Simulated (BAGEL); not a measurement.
# HF/6-31G(d) (density fitting with qzvpp-jkfit, spherical functions) run of C2H5ClSi (SMILES ClC1C[SiH2]1)

Aim: the energy change on altering one bond length of C2H5ClSi at HF/6-31G* (density fitting with qzvpp-jkfit, spherical functions), from 2 runs. 

Program for the calculation: BAGEL 1.2.2.

## Step 1: Starting point

C2H5ClSi has 9 atoms, charge 0, and is taken as a singlet. As SMILES, `ClC1C[SiH2]1`. The coordinates come from a PBE0-D4/def2-TZVP relaxation.

Bond lengths: Cl1–C2 1.761 Å, C2–C3 1.532 Å, C2–Si4 1.855 Å, C3–Si4 1.853 Å, C2–H5 1.084 Å, C3–H6 1.086 Å, C3–H7 1.085 Å, Si4–H8 1.475 Å, Si4–H9 1.478 Å. Some angles: Cl1–C2–C3 117.2°, Cl1–C2–Si4 122.4°, C3–C2–Si4 65.5°, C2–C3–Si4 65.7°, C2–Si4–C3 48.8°, Cl1–C2–H5 110.3°, C3–C2–H5 115.4°, Si4–C2–H5 119.3°, C2–C3–H6 115.0°, C2–C3–H7 116.2°.

## Step 2: A single-point energy at HF/6-31G(d) (density fitting with qzvpp-jkfit, spherical functions)

Input file job.json:

```json
{ "bagel" : [

{
  "title" : "molecule",
  "basis" : "6-31gs.json",
  "df_basis" : "qzvpp-jkfit",
  "angstrom" : true,
  "geometry" : [
    { "atom" : "Cl", "xyz" : [      -0.610200,      -0.416600,      -2.254300 ] },
    { "atom" : "C", "xyz" : [      -0.442600,       0.373500,      -0.689900 ] },
    { "atom" : "C", "xyz" : [       0.930400,       0.305100,      -0.014300 ] },
    { "atom" : "Si", "xyz" : [      -0.417500,      -0.575100,       0.903900 ] },
    { "atom" : "H", "xyz" : [      -0.899600,       1.356600,      -0.714500 ] },
    { "atom" : "H", "xyz" : [       1.659300,      -0.322300,      -0.518200 ] },
    { "atom" : "H", "xyz" : [       1.345700,       1.248900,       0.324100 ] },
    { "atom" : "H", "xyz" : [      -0.452800,      -2.048100,       0.838700 ] },
    { "atom" : "H", "xyz" : [      -1.023900,       0.031800,       2.107300 ] }
  ]
},

{ "title" : "hf", "charge" : 0 },

{ "title" : "print", "file" : "orbitals.molden", "orbitals" : true }

]}
```

The basis set 6-31G* is read from a file made from the Basis Set Exchange's data (not shown).

Started as:

```sh
BAGEL_NUM_THREADS=1 BAGEL job.json > job.out
```

The log of the run:

```text
* using 1 threads per process

  ===============================================================
  ===============================================================

  *** Geometry ***

  { "atom" : "Cl", "xyz" : [     -1.153111,     -0.787260,     -4.260010 ] },
  { "atom" : "C", "xyz" : [     -0.836393,      0.705813,     -1.303722 ] },
  { "atom" : "C", "xyz" : [      1.758201,      0.576555,     -0.027023 ] },
  { "atom" : "Si", "xyz" : [     -0.788961,     -1.086781,      1.708123 ] },
  { "atom" : "H", "xyz" : [     -1.699998,      2.563602,     -1.350209 ] },
  { "atom" : "H", "xyz" : [      3.135623,     -0.609059,     -0.979256 ] },
  { "atom" : "H", "xyz" : [      2.543004,      2.360079,      0.612460 ] },
  { "atom" : "H", "xyz" : [     -0.855668,     -3.870348,      1.584913 ] },
  { "atom" : "H", "xyz" : [     -1.934891,      0.060093,      3.982220 ] },

  Number of auxiliary basis functions:      496

  Since a DF basis is specified, we compute 2- and 3-index integrals:
    o Being stored without compression. Storage requirement is 0.022 GB

  Number of basis functions:       74
  Number of electrons      :       48

    * METHOD: MOLECULE                             0.22

  *** RHF ***

  === Nuclear Repulsion ===
   202.0129070206

      * DIIS with orbital gradients will be used.

  === RHF iteration (6-31gs.json) ===
      0       -826.89293064          0.01238006           0.06
      1       -826.97129350          0.00475154           0.06
      2       -826.98178049          0.00164420           0.06
      3       -826.98320886          0.00028505           0.06
      4       -826.98326893          0.00010110           0.06
      5       -826.98327778          0.00003004           0.06
      6       -826.98327893          0.00001206           0.06
      7       -826.98327912          0.00000364           0.06
      8       -826.98327914          0.00000119           0.06
      9       -826.98327914          0.00000057           0.06
     10       -826.98327914          0.00000022           0.06
     11       -826.98327914          0.00000009           0.06
     12       -826.98327914          0.00000003           0.05
     13       -826.98327914          0.00000001           0.06
     14       -826.98327914          0.00000000           0.06
    * SCF iteration converged.

    * Permanent dipole moment:
           (   -0.132415,    -0.216152,    -0.922717) a.u.

    * METHOD: HF                                   0.98

    * METHOD: PRINT                                0.01

  ===============================================================
```

It took 1.4 s on 1 thread of Arm Neoverse V2, shared host; peak memory 0.11 GiB.

## Step 3: The distorted shape

Input file calc.json:

```json
{ "bagel" : [

{
  "title" : "molecule",
  "basis" : "6-31gs.json",
  "df_basis" : "qzvpp-jkfit",
  "angstrom" : true,
  "geometry" : [
    { "atom" : "Cl", "xyz" : [      -0.473113,      -0.711503,      -2.246921 ] },
    { "atom" : "C", "xyz" : [      -0.305513,       0.078597,      -0.682521 ] },
    { "atom" : "C", "xyz" : [       1.067487,       0.010197,      -0.006921 ] },
    { "atom" : "Si", "xyz" : [      -0.280413,      -0.870003,       0.911279 ] },
    { "atom" : "H", "xyz" : [      -0.899600,       1.356600,      -0.714500 ] },
    { "atom" : "H", "xyz" : [       1.796387,      -0.617203,      -0.510821 ] },
    { "atom" : "H", "xyz" : [       1.482787,       0.953997,       0.331479 ] },
    { "atom" : "H", "xyz" : [      -0.315713,      -2.343003,       0.846079 ] },
    { "atom" : "H", "xyz" : [      -0.886813,      -0.263103,       2.114679 ] }
  ]
},

{
  "title" : "hf",
  "charge" : 0
},

{
  "title" : "print",
  "file" : "orbitals.molden",
  "orbitals" : true
}

]}
```

The basis set 6-31G* is read from a file made from the Basis Set Exchange's data (not shown).

Started as:

```sh
BAGEL_NUM_THREADS=1 BAGEL calc.json > calc.out
```

The log of the run:

```text
* using 1 threads per process

  ===============================================================
  ===============================================================

  *** Geometry ***

  { "atom" : "Cl", "xyz" : [     -0.894054,     -1.344546,     -4.246065 ] },
  { "atom" : "C", "xyz" : [     -0.577336,      0.148527,     -1.289778 ] },
  { "atom" : "C", "xyz" : [      2.017258,      0.019270,     -0.013079 ] },
  { "atom" : "Si", "xyz" : [     -0.529904,     -1.644067,      1.722068 ] },
  { "atom" : "H", "xyz" : [     -1.699998,      2.563602,     -1.350209 ] },
  { "atom" : "H", "xyz" : [      3.394679,     -1.166345,     -0.965312 ] },
  { "atom" : "H", "xyz" : [      2.802061,      1.802793,      0.626405 ] },
  { "atom" : "H", "xyz" : [     -0.596611,     -4.427634,      1.598858 ] },
  { "atom" : "H", "xyz" : [     -1.675834,     -0.497193,      3.996164 ] },

  Number of auxiliary basis functions:      496

  Since a DF basis is specified, we compute 2- and 3-index integrals:
    o Being stored without compression. Storage requirement is 0.022 GB

  Number of basis functions:       74
  Number of electrons      :       48

    * METHOD: MOLECULE                             0.22

  *** RHF ***

  === Nuclear Repulsion ===
   200.5224151374

      * DIIS with orbital gradients will be used.

  === RHF iteration (6-31gs.json) ===
      0       -826.84728517          0.01220982           0.06
      1       -826.92674157          0.00470180           0.06
      2       -826.93763273          0.00164350           0.06
      3       -826.93920033          0.00032429           0.06
      4       -826.93928185          0.00013132           0.06
      5       -826.93929675          0.00003622           0.06
      6       -826.93929841          0.00001452           0.06
      7       -826.93929866          0.00000382           0.06
      8       -826.93929868          0.00000136           0.06
      9       -826.93929868          0.00000066           0.06
     10       -826.93929868          0.00000026           0.06
     11       -826.93929868          0.00000012           0.06
     12       -826.93929868          0.00000004           0.06
     13       -826.93929868          0.00000001           0.06
     14       -826.93929868          0.00000000           0.06
    * SCF iteration converged.

    * Permanent dipole moment:
           (   -0.187526,    -0.106786,    -0.927151) a.u.

    * METHOD: HF                                   1.00

    * METHOD: PRINT                                0.01

  ===============================================================
```

Wall time 1.4 s (1 thread of Arm Neoverse V2, shared host); peak memory 0.11 GiB.

## Step 4: Outcome

Level: HF/6-31G* (density fitting with qzvpp-jkfit, spherical functions).

| quantity | value |
| --- | --- |
| first shape: total energy | -826.98328 Eh |
| first shape: dipole moment | 2.43 D |
| first shape: HOMO energy | -9.63 eV |
| first shape: LUMO energy | 3.27 eV |
| first shape: HOMO–LUMO gap | 12.90 eV |
| distorted shape: total energy | -826.93930 Eh |
| distorted shape: dipole moment | 2.42 D |
| distorted shape: HOMO energy | -9.58 eV |
| distorted shape: LUMO energy | 3.13 eV |
| distorted shape: HOMO–LUMO gap | 12.71 eV |
| energy change with the C2–H5 bond stretched from 1.084 to 1.410 Å | 1.197 eV |

What this shows: With the C2–H5 bond stretched from 1.084 to 1.410 Å the energy rises by 1.20 eV (115 kJ/mol). The first shape isn't relaxed at this level, so the change isn't measured from a minimum.
